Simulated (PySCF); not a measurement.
# MP2/cc-pVTZ run of [GaH2F2]− (SMILES [F][GaH2-][F])

What is the vertical ionisation energy of [GaH2F2]− at MP2/cc-pVTZ? Input form: a Python script.

The results are computed with PySCF 2.14.0.

**1. Starting point**

[GaH2F2]−: 5 atoms, total charge -1, spin state singlet. As SMILES, `[F][GaH2-][F]`. The shape comes from GFN2-xTB, which is rough for such elements, and wasn't checked as a minimum.

Bond lengths: F1–Ga2 1.795 Å, Ga2–F3 1.796 Å, Ga2–H4 1.555 Å, Ga2–H5 1.555 Å. Angles: F1–Ga2–F3 108.1°, F1–Ga2–H4 107.9°, F1–Ga2–H5 107.9°, F3–Ga2–H4 107.8°, F3–Ga2–H5 107.8°, H4–Ga2–H5 117.1°.

**2. The energy at MP2/cc-pVTZ**

The input, input.py:

```python
# [F][GaH2-][F]
from pyscf import gto, scf, mp

system = gto.M(
    atom=[
    ('F', (-0.274910, -0.534640, 1.633010)),
    ('Ga', (0.069440, -0.037490, -0.057030)),
    ('F', (-1.087530, 1.262430, -0.501770)),
    ('H', (-0.208340, -1.257870, -0.979630)),
    ('H', (1.501350, 0.567570, -0.094580)),
],
    charge=-1,
    basis='cc-pvtz',
    verbose=4,
    max_memory=1860,
)

mf = scf.RHF(system)
mf.conv_tol = 1e-10
mf.kernel()
if not mf.converged:
    mf = mf.newton().run(mf.mo_coeff, mf.mo_occ)

pt = mp.MP2(mf, frozen=11).run()
energy = pt.e_tot
print('E = %.10f Eh' % energy)
```

Command:

```console
OMP_NUM_THREADS=1 python input.py
```

The log of the run:

```text
PySCF version 2.14.0

[INPUT] num. atoms = 5
[INPUT] num. electrons = 52
[INPUT] charge = -1
[INPUT] spin (= nelec alpha-beta = 2S) = 0
[INPUT] symmetry False subgroup None
[INPUT] Mole.unit = angstrom
[INPUT] Symbol           X                Y                Z      unit          X                Y                Z       unit  Magmom
[INPUT]  1 F     -0.274910000000  -0.534640000000   1.633010000000 AA   -0.519504608904  -1.010323175237   3.085941658676 Bohr   0.0
[INPUT]  2 Ga     0.069440000000  -0.037490000000  -0.057030000000 AA    0.131222582090  -0.070845832410  -0.107771080884 Bohr   0.0
[INPUT]  3 F     -1.087530000000   1.262430000000  -0.501770000000 AA   -2.055133852248   2.385646951435  -0.948207877523 Bohr   0.0
[INPUT]  4 H     -0.208340000000  -1.257870000000  -0.979630000000 AA   -0.393705540792  -2.377029800307  -1.851232403408 Bohr   0.0
[INPUT]  5 H      1.501350000000   0.567570000000  -0.094580000000 AA    2.837140317116   1.072551856519  -0.178730296861 Bohr   0.0

nuclear repulsion = 207.522730029268
number of shells = 40
number of NR pGTOs = 227
number of NR cGTOs = 131
basis = cc-pvtz
ecp = {}

******** <class 'pyscf.scf.hf.RHF'> ********
method = RHF
initial guess = minao
damping factor = 0
level_shift factor = 0
DIIS = <class 'pyscf.scf.diis.CDIIS'>
diis_start_cycle = 1
diis_space = 8
diis_damp = 0
SCF conv_tol = 1e-10
SCF conv_tol_grad = None
SCF max_cycles = 50
direct_scf = True
direct_scf_tol = 1e-13
Set gradient conv threshold to 1e-05
Initial guess from minao.
init E= -2122.53301160246
  HOMO = -0.310623853122538  LUMO = 0.0651497975815918  gap/eV = 10.22532
cycle= 1 E= -2123.419832395  delta_E= -0.887  |g|= 0.77  |ddm|=  1.6
  HOMO = -0.193780437737729  LUMO = 0.298912173991678  gap/eV = 13.40685
cycle= 2 E= -2123.48584862735  delta_E= -0.066  |g|= 0.582  |ddm|= 0.664
  HOMO = -0.210672146907491  LUMO = 0.30424830240637  gap/eV = 14.01170
cycle= 3 E= -2123.52927123964  delta_E= -0.0434  |g|= 0.0336  |ddm|= 0.254
  HOMO = -0.211479859418974  LUMO = 0.306802949658248  gap/eV = 14.10319
cycle= 4 E= -2123.52992932543  delta_E= -0.000658  |g|= 0.00767  |ddm|= 0.0722
  HOMO = -0.211915434054298  LUMO = 0.306746670701559  gap/eV = 14.11351
cycle= 5 E= -2123.52994947842  delta_E= -2.02e-05  |g|= 0.00258  |ddm|= 0.0156
  HOMO = -0.212017244161464  LUMO = 0.306750621898047  gap/eV = 14.11639
cycle= 6 E= -2123.52995113843  delta_E= -1.66e-06  |g|= 0.000661  |ddm|= 0.00378
  HOMO = -0.211954176316118  LUMO = 0.306791761660911  gap/eV = 14.11580
cycle= 7 E= -2123.52995140418  delta_E= -2.66e-07  |g|= 0.000175  |ddm|= 0.00139
  HOMO = -0.211952555290601  LUMO = 0.306793282580854  gap/eV = 14.11579
cycle= 8 E= -2123.52995142207  delta_E= -1.79e-08  |g|= 2.49e-05  |ddm|= 0.000327
  HOMO = -0.211951304608338  LUMO = 0.306793117834415  gap/eV = 14.11575
cycle= 9 E= -2123.52995142233  delta_E= -2.59e-10  |g|= 6.8e-06  |ddm|= 3.57e-05
  HOMO = -0.211951317418571  LUMO = 0.306792986280238  gap/eV = 14.11575
cycle= 10 E= -2123.52995142234  delta_E= -9.55e-12  |g|= 3.09e-06  |ddm|= 8.27e-06
  HOMO = -0.211951357942597  LUMO = 0.306792926674477  gap/eV = 14.11575
Extra cycle  E= -2123.52995142235  delta_E= -1.36e-11  |g|= 2.05e-06  |ddm|= 2.71e-06
converged SCF energy = -2123.52995142235

******** <class 'pyscf.mp.mp2.RMP2'> ********
nocc = 15, nmo = 120
frozen orbitals 11
E(RMP2) = -2124.23215704362  E_corr = -0.702205621268353
E(SCS-RMP2) = -2124.21289009316  E_corr = -0.682938670810265
E_corr(same-spin) = -0.184278547744337
E_corr(oppo-spin) = -0.517927073524016
E = -2124.2321570436 Eh
```

It took 7.5 s on 1 thread of Arm Neoverse V1, shared host; peak memory 0.52 GiB.

**3. Doublet neutral GaH2F2, same level**

The input, input.xyz:

```xyz
5
F2GaH2
F     -0.274910    -0.534640     1.633010
Ga     0.069440    -0.037490    -0.057030
F     -1.087530     1.262430    -0.501770
H     -0.208340    -1.257870    -0.979630
H      1.501350     0.567570    -0.094580
```

The input, input.py:

```python
from pyscf import gto, mp

system = gto.Mole()
system.atom = 'input.xyz'
system.basis = 'cc-pvtz'
system.spin = 1
system.max_memory = 1860
system.verbose = 3
system.build()

hf = system.UHF()
hf.conv_tol = 1e-10
hf.kernel()
if not hf.converged:
    hf = hf.newton().run(hf.mo_coeff, hf.mo_occ)

pt = mp.MP2(hf, frozen=11).run()
e_tot = pt.e_tot
print('E = %.10f Eh' % e_tot)
```

Command:

```console
OMP_NUM_THREADS=1 python input.py
```

The log of the run:

```text
converged SCF energy = -2123.35456345746  <S^2> = 0.81857383  2S+1 = 2.0674369
E(UMP2) = -2124.0395590783  E_corr = -0.684995620834843
E(SCS-UMP2) = -2124.01586357442  E_corr = -0.661300116962482
E = -2124.0395590783 Eh
```

Wall time 14 s (1 thread of Arm Neoverse V1, shared host); peak memory 0.55 GiB.

**4. Outcome**

Level: MP2/cc-pVTZ, 11 core orbitals frozen.

| quantity | value |
| --- | --- |
| singlet [GaH2F2]−: total energy | -2124.23216 Eh |
| singlet [GaH2F2]−: HOMO energy (Hartree–Fock orbitals) | -5.77 eV |
| singlet [GaH2F2]−: LUMO energy (Hartree–Fock orbitals) | 8.35 eV |
| singlet [GaH2F2]−: HOMO–LUMO gap (to an unbound level, set by the basis) | 14.12 eV |
| singlet [GaH2F2]−: correlation energy (11 core orbitals frozen) | -702.2 mEh |
| doublet neutral GaH2F2: total energy | -2124.03956 Eh |
| doublet neutral GaH2F2: dipole moment (Hartree–Fock density) | 4.66 D |
| doublet neutral GaH2F2: HOMO energy (Hartree–Fock orbitals) (highest over α and β) | -12.98 eV |
| doublet neutral GaH2F2: LUMO energy (Hartree–Fock orbitals) (lowest over α and β) | -3.84 eV |
| doublet neutral GaH2F2: correlation energy (11 core orbitals frozen) | -685.0 mEh |
| doublet neutral GaH2F2: ⟨S²⟩ of the reference determinant | 0.819 |
| vertical detachment energy (to the doublet neutral) | 5.241 eV |

The vertical ionisation energy comes to 5.24 eV (506 kJ/mol).
